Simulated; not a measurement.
**In: one candidate structure**

Where does In go from the start given, iodine type (Cmce, No. 64)?

Program: an electronic-structure code. Level of theory: DFT PBE, scalar-relativistic, plane waves, PAW. These are calculated values, not measurements.

### 1 The starting structure

It takes space group Cmce (No. 64, orthorhombic). Conventional cell: a = 6.288 Å, b = 4.156 Å, c = 8.476 Å, α = 90.00°, β = 90.00°, γ = 90.00°. In (site symmetry m) has 1 In at 2.34 Å as nearest neighbours.

Coordinates:

```xyz
4
Lattice="3.1440 -2.0780 0.0000 3.1440 2.0780 0.0000 0.0000 0.0000 8.4765" Properties=species:S:1:pos:R:3 pbc="T T T"
In    3.1440   -1.4546    0.9917
In    3.1440   -0.6234    5.2300
In    3.1440    1.4546    7.4847
In    3.1440    0.6234    3.2465
```

### 2 Probe: one point at the start

The input, input.yaml:

```yaml
crystal:
  lattice:
    - [3.1440151445, -2.0779534966, 0.0]
    - [3.1440151445, 2.0779534966, 0.0]
    - [0.0, 0.0, 8.476490176]
  atoms:
    - { symbol: In, position: [0.85, 0.15, 0.117] }
    - { symbol: In, position: [0.65, 0.35, 0.617] }
    - { symbol: In, position: [0.15, 0.85, 0.883] }
    - { symbol: In, position: [0.35, 0.65, 0.383] }
basis:
  ecutwfc: 420
kpoints:
  mp_grid: { grid: [6, 6, 2] }
hamiltonian:
  xc: pbe
scf:
  occupations: { method: gaussian, width: 0.1 }
  lower_state_search: "off"
output:
  forces: true
  stress: true
  eigenvalues: true
```

Standard output:

```text
[... 29 lines left out ...]
SCF 1 converged in 6 iterations: F = -22388.607756 eV  dr2 = 3.35e-8
SCF converged after 6 iterations
Free energy (F): -22388.607756 eV
Harris-Foulkes:  -22388.607756 eV  (|F-HF|=4.39e-9)
Internal energy: -22388.596239 eV  (E = F + TS)
E sigma→0 (E₀):  -22388.601998 eV
Entropy (-TS):   -0.011517 eV (-2.879 meV/atom)
Fermi energy:    9.436877 eV
--- Per-component energies (eV) ---
  E_band       = -149.202526
  E_kinetic    = 971.396685
  E_local      = -4713.154797  (includes V_loc(G=0)·N_el)
  E_nonlocal   = 1464.279797
  E_hartree    = 1863.373850
  E_xc         = -865.829582
  E_vxc        = -402.409134  (∫ρ·V_xc dr)
  E_paw        = -16608.666958  (= ΣΔE_a)
  E_vpaw       = -1196.066236  (= ΣTr[D̂ρ^β])
  E_aug_tail   = 0.000104  (compensation charges beyond the density's cutoff)
  E_ewald      = -4499.995337
  E_smearing   = -0.011517  (= −TS)
  E_closure    = -0.000000  (closes the sum)
  Σ components = -22388.607756   (vs F -22388.607756, Δ=0.00e0)
--- Forces (eV/Å), atoms counted from 1 ---
  atom   1  In     0.00000000     2.93693332     4.48485314
  atom   2  In     0.00000000    -2.93693332     4.48485314
  atom   3  In     0.00000000    -2.93693332    -4.48485314
  atom   4  In     0.00000000     2.93693332    -4.48485314
  max |Σ_I F_I| component: 8.88e-16 eV/Å
--- Stress (GPa, compression-positive) ---
       -2.851150       0.000000       0.000000
        0.000000       8.428701       0.000000
        0.000000       0.000000      26.967529
  P = ⅓ Tr σ = 10.8484 GPa (108.484 kbar)
--- Band table (eV; the first three rows and the last of 26) ---
  k-point 0: bands = ["-6.5709", "-6.4082", "-5.9817", "-5.8353", "-5.8231", "-5.7267", "-5.4219", "-5.3997", "-5.3699", "-5.3561", "-5.2692", "-5.2441", "-5.2199", "-5.2047", "-5.0932", "-4.9864", "-4.9645", "-4.8343", "-4.8333", "-4.5195", "0.1077", "1.9142", "2.7855", "8.5588", "9.8334", "12.1955", "13.0443", "14.5159", "14.6287", "14.7010", "14.9616", "15.0967"]
  k-point 1: bands = ["-6.4928", "-6.4928", "-5.8716", "-5.8716", "-5.8303", "-5.8303", "-5.4180", "-5.4180", "-5.3882", "-5.3882", "-5.2454", "-5.2454", "-5.1906", "-5.1906", "-4.9743", "-4.9743", "-4.9514", "-4.9514", "-4.6687", "-4.6687", "0.6308", "0.6308", "5.2445", "5.2445", "12.2956", "12.2956", "14.0612", "14.0612", "14.4985", "14.4985", "15.2601", "15.2601"]
  k-point 2: bands = ["-6.5571", "-6.4199", "-5.9511", "-5.8360", "-5.8300", "-5.7272", "-5.4213", "-5.3984", "-5.3703", "-5.3535", "-5.2633", "-5.2340", "-5.2116", "-5.2067", "-5.0786", "-4.9819", "-4.9614", "-4.8555", "-4.8154", "-4.5607", "0.4629", "2.2698", "3.1714", "8.8703", "9.0040", "10.9257", "11.8787", "11.8856", "13.0168", "13.7477", "14.4830", "15.2601"]
  k-point 25: bands = ["-6.5023", "-6.5023", "-5.8761", "-5.8761", "-5.8504", "-5.8504", "-5.4515", "-5.4515", "-5.2696", "-5.2696", "-5.2141", "-5.2141", "-5.1947", "-5.1947", "-4.9600", "-4.9600", "-4.9518", "-4.9518", "-4.6485", "-4.6485", "3.4882", "3.4882", "6.5001", "6.5001", "7.6539", "7.6539", "9.9810", "9.9810", "11.1943", "11.1943", "11.9118", "11.9118"]
```

It took 2.4 s on 1 thread of an x86-64 CPU, shared host; peak memory 0.39 GiB.

The probe gives pressure 10.8 GPa, largest force 5.36 eV/Å, gap on this mesh none (metal). With stress or forces this large, a rough relaxation on a coarse mesh goes ahead of the careful one.

### 3 Coarse relaxation

Changes to input.yaml since step 2:

```diff
@@ -23 +23,6 @@
   eigenvalues: true
+relax:
+  adjacent_minimum: "off"
+  f_tol: 0.04
+  max_steps: 70
+  cell: { stress_tol: 0.4 }
```

Standard output:

```text
Warning: RAYON_NUM_THREADS=1 ignored (pool sized by the plan → 1); use --threads N
Engine: dft, x86_64-unknown-linux-gnu
Pseudopotentials: kind: paw
Pseudopotential: In, paw, valence charge 13, recommended cutoff 420 eV (normal), In.paw
Functional definition: PBE
  parameter kappa = 0.804
  parameter beta = 0.06672455060314922
  exchange = pbe_x(kappa = kappa, mu = beta*pi^2/3)
  correlation = pbe_c(beta = beta)
Crystal: 4 atoms, lattice volume = 110.756 Å³
Basis set: ecut = 420 eV, 2173 PW (Γ), exchange–correlation on 54×54×120 points (8 copies of the dense FFT grid, shifted against one another)
Bands: 32, of which v1, the nominal top of the filled ones, is band 26 counted from 1 (25 counted from 0)
Symmetry: 8 space group operations
Space group: Cmce (ITA 64), of the structure as read, at distance tolerance 4.8e-5 Å
k-points: 26 of 72
Non-local potential: In, projectors of the file, l = 0: 2, l = 1: 2, l = 2: 2, l = 3: 2
PAW form: soft (Blöchl's): semilocal exchange-correlation on the pseudo side does not see the compensation charge
PAW one-centre angular grid: In, 590 points (default); XC on 64 Gauss nodes
Initial density: superposition of atomic densities (neutral atoms: chi_scale 0, normalization atom), corrected by the library's trained network
Initial wavefunctions: pseudopotential atomic-orbital guess
Functional: x = pbe(κ = 0.804, μ = 0.2195149727645171), c = pbe(β = 0.06672455060314922)
SCF iter   1: F=—  HF=-22388.608792 eV  |F-HF|=—  |Δ(HF+E_count)|=         —  Δρ=1.59e-3  dr2=7.04e-3  ethr=1.77e-3  ⟨swp⟩=6.7  Hψ=3634  notcnv=0
preconditioner: auto → Resta (q_TF=auto, 2.405 Å⁻¹)  ε∞=3.8  [insulator: Δε(μ)=0.147 eV  Ē_g=15.119 eV  σ=0.100 eV  W_gap=0.51  n_scr=32 (ndim 8)  ℏωp=25.4 eV  f_vac=0.000  D(μ)=2.29/eV (n_scr^D=8)  ε∞_Penn≈3.8]
SCF iter   2: F=—  HF=-22388.608007 eV  |F-HF|=—  |Δ(HF+E_count)|=   7.85e-4  Δρ=9.20e-4  dr2=1.74e-3  ethr=1.35e-5  ⟨swp⟩=2.5  Hψ=1693  notcnv=0  defer=1
preconditioner: auto → Kerker (q_TF=auto, 2.405 Å⁻¹)  [metal: Δε(μ)=0.143 eV  Ē_g=15.125 eV  σ=0.100 eV  W_gap=0.49  n_scr=32 (ndim 8)  ℏωp=25.4 eV  f_vac=0.000  D(μ)=2.30/eV (n_scr^D=8)]
SCF iter   3: F=—  HF=-22388.607758 eV  |F-HF|=—  |Δ(HF+E_count)|=   2.50e-4  Δρ=2.26e-4  dr2=6.80e-5  ethr=3.35e-6  ⟨swp⟩=2.5  Hψ=1475  notcnv=0  defer=1
SCF iter   4: F=—  HF=-22388.607756 eV  |F-HF|=—  |Δ(HF+E_count)|=   1.78e-6  Δρ=6.89e-5  dr2=8.96e-6  ethr=1.31e-7  ⟨swp⟩=2.1  Hψ=1473  notcnv=0  defer=1
SCF iter   5: F=—  HF=-22388.607756 eV  |F-HF|=—  |Δ(HF+E_count)|=   4.07e-7  Δρ=2.07e-5  dr2=5.64e-7  ethr=1.72e-8  ⟨swp⟩=2.8  Hψ=1411  notcnv=0  defer=1
SCF iter   6: F=-22388.607756 eV  HF=-22388.607756 eV  |F-HF|=4.34e-9  |Δ(HF+E_count)|=   2.58e-9  Δρ=5.07e-6  dr2=3.34e-8  ethr=1.92e-10  ⟨swp⟩=7.8  Hψ=3852  notcnv=0
SCF 1 converged in 6 iterations: F = -22388.607756 eV  dr2 = 3.34e-8
relax step   1: F+E_penalty+E_count = -22388.60775641 eV  Δ(F+E_penalty+E_count) = +0.000e0 eV  max|allowed force component| = 4.485e0 eV/Å  Δτ_max = 0.0000 Å  P = +10.848 GPa  Ω = 110.756 Å³  (6 SCF iters, dr2 threshold 1.00e-7 eV, accepted)
Crystal: 4 atoms, lattice volume = 110.068 Å³
Basis set: ecut = 420 eV, 2157 PW (Γ), exchange–correlation on 54×54×120 points (8 copies of the dense FFT grid, shifted against one another)
Initial density: handed on by an earlier stage of this run
Initial wavefunctions: those handed on with the density
iter 1 solved again at ethr=1.90e-4 eV; its pass at ethr=3.10e-3 eV (dr2=9.86e-2 eV) is discarded
SCF iter   1: F=—  HF=-22390.814269 eV  |F-HF|=—  |Δ(HF+E_count)|=         —  Δρ=1.09e-2  dr2=9.79e-2  ethr=1.90e-4  ⟨swp⟩=1.0  Hψ=5013  notcnv=0
preconditioner: auto → Resta (q_TF=auto, 2.408 Å⁻¹)  ε∞=3.9  [insulator: Δε(μ)=0.159 eV  Ē_g=15.035 eV  σ=0.100 eV  W_gap=0.64  n_scr=32 (ndim 8)  ℏωp=25.5 eV  f_vac=0.000  D(μ)=1.81/eV (n_scr^D=4)  ε∞_Penn≈3.9]
SCF iter   2: F=—  HF=-22390.788165 eV  |F-HF|=—  |Δ(HF+E_count)|=   2.61e-2  Δρ=4.55e-3  dr2=1.45e-2  ethr=1.88e-4  ⟨swp⟩=2.0  Hψ=1651  notcnv=0
SCF iter   3: F=—  HF=-22390.787176 eV  |F-HF|=—  |Δ(HF+E_count)|=   9.89e-4  Δρ=1.28e-3  dr2=1.28e-3  ethr=2.79e-5  ⟨swp⟩=2.5  Hψ=1520  notcnv=0
SCF iter   4: F=—  HF=-22390.787370 eV  |F-HF|=—  |Δ(HF+E_count)|=   1.94e-4  Δρ=1.22e-4  dr2=1.52e-5  ethr=2.47e-6  ⟨swp⟩=2.8  Hψ=1434  notcnv=0
SCF iter   5: F=—  HF=-22390.787373 eV  |F-HF|=—  |Δ(HF+E_count)|=   3.16e-6  Δρ=2.30e-5  dr2=4.99e-7  ethr=2.93e-8  ⟨swp⟩=2.5  Hψ=1300  notcnv=0
SCF iter   6: F=-22390.787373 eV  HF=-22390.787373 eV  |F-HF|=2.36e-8  |Δ(HF+E_count)|=   1.20e-7  Δρ=6.77e-6  dr2=5.00e-8  ethr=7.69e-10  ⟨swp⟩=6.4  Hψ=3407  notcnv=0
SCF 2 converged in 6 iterations: F = -22390.787373 eV  dr2 = 5.00e-8
relax step   2: F+E_penalty+E_count = -22390.78737317 eV  Δ(F+E_penalty+E_count) = -2.180e0 eV  max|allowed force component| = 3.903e-1 eV/Å  Δτ_max = 0.1965 Å  P = +3.543 GPa  Ω = 110.068 Å³  energy of the carried Pulay correction = +2.025e-4 eV  (6 SCF iters, dr2 threshold 4.00e-7 eV, accepted)
Crystal: 4 atoms, lattice volume = 107.247 Å³
Basis set: ecut = 420 eV, 2101 PW (Γ), exchange–correlation on 54×54×120 points (8 copies of the dense FFT grid, shifted against one another)
iter 1 solved again at ethr=1.09e-5 eV; its pass at ethr=3.10e-3 eV (dr2=5.67e-3 eV) is discarded
SCF iter   1: F=—  HF=-22391.036140 eV  |F-HF|=—  |Δ(HF+E_count)|=         —  Δρ=2.13e-3  dr2=5.81e-3  ethr=1.09e-5  ⟨swp⟩=1.7  Hψ=5135  notcnv=0
preconditioner: auto → Kerker (q_TF=auto, 2.418 Å⁻¹)  [metal: Δε(μ)=0.004 eV  Ē_g=15.038 eV  σ=0.100 eV  W_gap=0.02  n_scr=32 (ndim 8)  ℏωp=25.9 eV  f_vac=0.000  D(μ)=2.81/eV (n_scr^D=20)]
SCF iter   2: F=—  HF=-22391.035588 eV  |F-HF|=—  |Δ(HF+E_count)|=   5.51e-4  Δρ=1.41e-3  dr2=2.86e-3  ethr=1.09e-5  ⟨swp⟩=1.0  Hψ=832  notcnv=0
SCF iter   3: F=—  HF=-22391.035048 eV  |F-HF|=—  |Δ(HF+E_count)|=   5.40e-4  Δρ=1.98e-4  dr2=5.45e-5  ethr=5.51e-6  ⟨swp⟩=2.1  Hψ=942  notcnv=0
SCF iter   4: F=—  HF=-22391.035048 eV  |F-HF|=—  |Δ(HF+E_count)|=   2.82e-8  Δρ=8.54e-5  dr2=6.50e-6  ethr=1.05e-7  ⟨swp⟩=2.9  Hψ=1487  notcnv=0
SCF iter   5: F=-22391.035050 eV  HF=-22391.035050 eV  |F-HF|=3.86e-8  |Δ(HF+E_count)|=   2.31e-6  Δρ=1.40e-5  dr2=2.31e-7  ethr=7.69e-10  ⟨swp⟩=4.3  Hψ=3940  notcnv=0
SCF 3 converged in 5 iterations: F = -22391.035050 eV  dr2 = 2.31e-7
relax step   3: F+E_penalty+E_count = -22391.03505043 eV  Δ(F+E_penalty+E_count) = -2.477e-1 eV  max|allowed force component| = 2.700e-1 eV/Å  Δτ_max = 0.0142 Å  P = +3.356 GPa  Ω = 107.247 Å³  energy of the carried Pulay correction = +1.056e-3 eV  (5 SCF iters, dr2 threshold 4.00e-7 eV, accepted)
[... from here on, the SCF cycles and remarks between the steps are left out ...]
relax step   4: F+E_penalty+E_count = -22391.31985153 eV  Δ(F+E_penalty+E_count) = -2.848e-1 eV  max|allowed force component| = 1.975e-1 eV/Å  Δτ_max = 0.0385 Å  P = +1.839 GPa  Ω = 107.671 Å³  energy of the carried Pulay correction = +9.257e-4 eV  (5 SCF iters, dr2 threshold 4.00e-7 eV, accepted)
relax step   5: F+E_penalty+E_count = -22391.43559286 eV  Δ(F+E_penalty+E_count) = -1.157e-1 eV  max|allowed force component| = 1.119e-1 eV/Å  Δτ_max = 0.0447 Å  P = +1.359 GPa  Ω = 107.067 Å³  energy of the carried Pulay correction = +1.112e-3 eV  (6 SCF iters, dr2 threshold 4.00e-7 eV, accepted)
relax step   6: F+E_penalty+E_count = -22391.46657512 eV  Δ(F+E_penalty+E_count) = -3.098e-2 eV  max|allowed force component| = 1.225e-1 eV/Å  Δτ_max = 0.0329 Å  P = +0.381 GPa  Ω = 109.581 Å³  energy of the carried Pulay correction = +3.474e-4 eV  (5 SCF iters, dr2 threshold 4.00e-7 eV, accepted)
relax step   7: F+E_penalty+E_count = -22391.48929649 eV  Δ(F+E_penalty+E_count) = -2.272e-2 eV  max|allowed force component| = 1.247e-1 eV/Å  Δτ_max = 0.0852 Å  P = -0.645 GPa  Ω = 112.051 Å³  energy of the carried Pulay correction = -3.758e-4 eV  (6 SCF iters, dr2 threshold 4.00e-7 eV, accepted)
relax step   8: F+E_penalty+E_count = -22391.50389700 eV  Δ(F+E_penalty+E_count) = -1.460e-2 eV  max|allowed force component| = 8.863e-3 eV/Å  Δτ_max = 0.0685 Å  P = +0.775 GPa  Ω = 107.524 Å³  energy of the carried Pulay correction = +9.707e-4 eV  (5 SCF iters, dr2 threshold 4.00e-7 eV, accepted)
relax step   9: F+E_penalty+E_count = -22391.49770154 eV  Δ(F+E_penalty+E_count) = +6.195e-3 eV  max|allowed force component| = 2.208e-3 eV/Å  Δτ_max = 0.0058 Å  P = +0.299 GPa  Ω = 108.481 Å³  energy of the carried Pulay correction = +6.782e-4 eV  (4 SCF iters, dr2 threshold 4.00e-7 eV, rejected (line search))
relax step  10: F+E_penalty+E_count = -22391.51152107 eV  Δ(F+E_penalty+E_count) = -7.624e-3 eV  max|allowed force component| = 7.122e-3 eV/Å  Δτ_max = 0.0016 Å  P = -0.118 GPa  Ω = 109.849 Å³  energy of the carried Pulay correction = +2.675e-4 eV  (6 SCF iters, accepted)
relax step  11: F+E_penalty+E_count = -22391.51681407 eV  Δ(F+E_penalty+E_count) = -5.293e-3 eV  max|allowed force component| = 7.120e-3 eV/Å  Δτ_max = 0.0000 Å  P = -0.019 GPa  Ω = 109.849 Å³  stress off target by 4.92e-1 GPa  SCF on the basis re-selected at this cell (its energy is not comparable with the rows above)  (4 SCF iters)
relax step  12: F+E_penalty+E_count = -22391.51931849 eV  Δ(F+E_penalty+E_count) = -2.504e-3 eV  max|allowed force component| = 1.884e-4 eV/Å  Δτ_max = 0.0063 Å  P = +0.040 GPa  Ω = 109.454 Å³  energy of the carried Pulay correction = +9.932e-5 eV  (4 SCF iters, dr2 threshold 4.00e-7 eV, accepted)
iter 1 solved again at ethr=3.32e-7 eV; its pass at ethr=3.10e-3 eV (dr2=1.72e-4 eV) is discarded
SCF iter   1: F=—  HF=-22391.519198 eV  |F-HF|=—  |Δ(HF+E_count)|=         —  Δρ=2.05e-5  dr2=1.06e-7  ethr=3.32e-7  ⟨swp⟩=2.5  Hψ=5123  notcnv=0
eigensolver tolerance schedule: the retry pair's looser diagonalisation over-reported the residual by 1630.18 of it (diagonalisation noise at 0.21 of the residual, at the tolerance the schedule requests for it); recorded, not acted on — ethr = c·dr2/N_el stays at c = 1.0e-1
preconditioner: auto → Resta (q_TF=auto, 2.410 Å⁻¹)  ε∞=3.9  [insulator: Δε(μ)=0.278 eV  Ē_g=15.023 eV  σ=0.100 eV  W_gap=0.95  n_scr=28 (ndim 8)  ℏωp=25.6 eV  f_vac=0.000  D(μ)=0.27/eV (n_scr^D=2)  ε∞_Penn≈3.9]
SCF iter   2: F=—  HF=-22391.519204 eV  |F-HF|=—  |Δ(HF+E_count)|=   5.92e-6  Δρ=1.10e-5  dr2=3.51e-8  ethr=2.03e-10  ⟨swp⟩=2.5  Hψ=1539  notcnv=0
SCF iter   3: F=—  HF=-22391.519204 eV  |F-HF|=—  |Δ(HF+E_count)|=   5.88e-8  Δρ=2.08e-6  dr2=3.03e-9  ethr=6.75e-11  ⟨swp⟩=2.0  Hψ=1505  notcnv=0
SCF iter   4: F=-22391.519204 eV  HF=-22391.519204 eV  |F-HF|=1.13e-10  |Δ(HF+E_count)|=   1.23e-9  Δρ=7.20e-7  dr2=4.88e-10  ethr=4.92e-12  ⟨swp⟩=5.7  Hψ=2863  notcnv=0
SCF 13 converged in 4 iterations: F = -22391.519204 eV  dr2 = 4.88e-10
relax step  13: F+E_penalty+E_count = -22391.51920443 eV  Δ(F+E_penalty+E_count) = +1.141e-4 eV  max|allowed force component| = 1.905e-4 eV/Å  Δτ_max = 0.0000 Å  P = +0.040 GPa  Ω = 109.454 Å³  stress off target by 1.79e-1 GPa  SCF on the basis re-selected at this cell (its energy is not comparable with the rows above)  (4 SCF iters)
basis re-selected at this cell: Δ(F+E_penalty+E_count) = +1.141e-4 eV, ΔP = -0.000 GPa vs the last step (what re-selecting the basis moved, of the pressure what is left beyond the Pulay correction that the steps carried, after the strain that the cell walked since its last selection, with what the two solves' SCF thresholds leave and, on support functions, any second-order correction that the steps lacked; it is no measure of the basis error at this ecutwfc). This SCF's stress stands 1.79e-1 GPa from its target on what of the cell is left free (relax.cell.stress_tol is 4.00e-1 GPa) and its largest allowed force component is 1.91e-4 eV/Å (relax.f_tol is 4.00e-2 eV/Å): within both
SCF converged after 4 iterations
Free energy (F): -22391.519204 eV
Harris-Foulkes:  -22391.519204 eV  (|F-HF|=1.13e-10)
Internal energy: -22391.517863 eV  (E = F + TS)
E sigma→0 (E₀):  -22391.518533 eV
Entropy (-TS):   -0.001342 eV (-0.335 meV/atom)
Fermi energy:    9.382626 eV
--- Per-component energies (eV) ---
  E_band       = -124.019848
  E_kinetic    = 963.413932
  E_local      = -4411.611669  (includes V_loc(G=0)·N_el)
  E_nonlocal   = 1464.122274
  E_hartree    = 1727.030404
  E_xc         = -863.338606
  E_vxc        = -398.972331  (∫ρ·V_xc dr)
  E_paw        = -16608.061672  (= ΣΔE_a)
  E_vpaw       = -1195.034099  (= ΣTr[D̂ρ^β])
  E_aug_tail   = 0.000103  (compensation charges beyond the density's cutoff)
  E_ewald      = -4663.072627
  E_smearing   = -0.001342  (= −TS)
  E_closure    = -0.000000  (closes the sum)
  Σ components = -22391.519204   (vs F -22391.519204, Δ=0.00e0)
--- Forces (eV/Å), atoms counted from 1 ---
  atom   1  In     0.00000000     0.00018528     0.00019055
  atom   2  In     0.00000000    -0.00018528     0.00019055
  atom   3  In     0.00000000    -0.00018528    -0.00019055
  atom   4  In     0.00000000     0.00018528    -0.00019055
  max |Σ_I F_I| component: 4.07e-20 eV/Å
--- Stress (GPa, compression-positive) ---
       -0.011406       0.000000       0.000000
        0.000000       0.178953       0.000000
        0.000000       0.000000      -0.048314
  P = ⅓ Tr σ = 0.0397 GPa (0.397 kbar)
--- Band table (eV; the first three rows and the last of 26) ---
  k-point 0: bands = ["-5.1263", "-5.0778", "-5.0573", "-5.0451", "-5.0450", "-4.9631", "-4.9403", "-4.9375", "-4.9375", "-4.8261", "-4.8260", "-4.8207", "-4.7840", "-4.7839", "-4.7765", "-4.7765", "-4.7432", "-4.7292", "-4.7246", "-4.5551", "0.3986", "2.0784", "2.0787", "7.0518", "7.2712", "13.7365", "14.9750", "15.1327", "15.1330", "15.8086", "15.8089", "16.7076"]
  k-point 1: bands = ["-5.1026", "-5.1026", "-5.0164", "-5.0164", "-5.0059", "-5.0059", "-4.9872", "-4.9872", "-4.9253", "-4.9253", "-4.8103", "-4.8103", "-4.7556", "-4.7556", "-4.7540", "-4.7540", "-4.7437", "-4.7437", "-4.6367", "-4.6367", "0.8141", "0.8141", "4.2038", "4.2038", "10.8712", "10.8712", "14.2774", "14.2774", "15.4212", "15.4212", "17.8562", "17.8562"]
  k-point 2: bands = ["-5.0857", "-5.0576", "-5.0221", "-5.0221", "-5.0101", "-4.9607", "-4.9607", "-4.9597", "-4.8977", "-4.8301", "-4.8301", "-4.8300", "-4.7968", "-4.7968", "-4.7676", "-4.7439", "-4.7403", "-4.7394", "-4.7394", "-4.6066", "0.8143", "2.5069", "2.5072", "7.2853", "7.7681", "11.2692", "12.5950", "12.5952", "14.5533", "15.7357", "15.7358", "16.4276"]
  k-point 25: bands = ["-5.1080", "-5.1080", "-5.0553", "-5.0553", "-5.0450", "-5.0450", "-5.0178", "-5.0178", "-4.7676", "-4.7676", "-4.7285", "-4.7285", "-4.7076", "-4.7076", "-4.6767", "-4.6767", "-4.6747", "-4.6747", "-4.6389", "-4.6389", "6.1621", "6.1621", "7.2121", "7.2121", "8.6778", "8.6778", "9.7165", "9.7165", "10.6113", "10.6113", "11.6673", "11.6673"]
--- Relaxed structure (11 steps of the walk, 10 accepted, 2 SCFs on fresh bases) ---
  F+E_penalty+E_count = -22391.51920443 eV   max|allowed force component| = 1.905e-4 eV/Å   (the final SCF, on the basis selected at the relaxed cell)
  cell:  # Å, volume = 109.4542 Å³
    - [2.6523608959017633, -2.093102334542159, 0.0]
    - [2.6523608959017633, 2.093102334542159, 0.0]
    - [0.0, 0.0, 9.857788230902289]
  atoms:
    - { symbol: In, position: [0.7500460952440596, 0.24995390475594026, 0.12499726698400974] }
    - { symbol: In, position: [0.7499539047559401, 0.25004609524405974, 0.6249972669840097] }
    - { symbol: In, position: [0.2499539047559402, 0.7500460952440597, 0.8750027330159903] }
    - { symbol: In, position: [0.25004609524405974, 0.7499539047559401, 0.37500273301599024] }
```

Run time: 31 s. Hardware: 1 thread of an x86-64 CPU, shared host; peak memory 0.42 GiB.

Relaxation path:

```csv
step,E - E(step 1) (eV/cell),largest force component (eV/Å),pressure (GPa),volume (Å³)
1,0.0000,4.4849,10.85,110.76
2,-2.1796,0.3903,3.54,110.07
3,-2.4273,0.2700,3.36,107.25
4,-2.7121,0.1975,1.84,107.67
5,-2.8278,0.1119,1.36,107.07
6,-2.8588,0.1225,0.38,109.58
7,-2.8815,0.1247,-0.64,112.05
8,-2.8961,0.0089,0.77,107.52
9,-2.8899,0.0022,0.30,108.48
10,-2.9038,0.0071,-0.12,109.85
11,-2.9091,0.0071,-0.02,109.85
12,-2.9116,0.0002,0.04,109.45
13,-2.9114,0.0002,0.04,109.45
```

Step 1 is the start. Steps 11, 13 each repeat the geometry before them on a plane-wave basis chosen anew, so the energy can jump there without any move. The walk judges its steps with a correction for the finite basis (Pulay term) that this column leaves out, so accepted steps can climb here and lower ones be refused.

Lengths and angles in the start's conventional setting:

|  | before | after | change |
| --- | --- | --- | --- |
| a (Å) | 6.288 | 5.305 | -15.6 % |
| b (Å) | 4.156 | 4.186 | +0.7 % |
| c (Å) | 8.476 | 9.858 | +16.3 % |
| volume (Å³/atom) | 27.69 | 27.36 | -1.2 % |
| shortest distance (Å) | 2.343 | 3.233 | +38.0 % |
| space group (0.01 Å) | Cmce | Fmmm | changed |

(Part 1 of 2 ends here.)
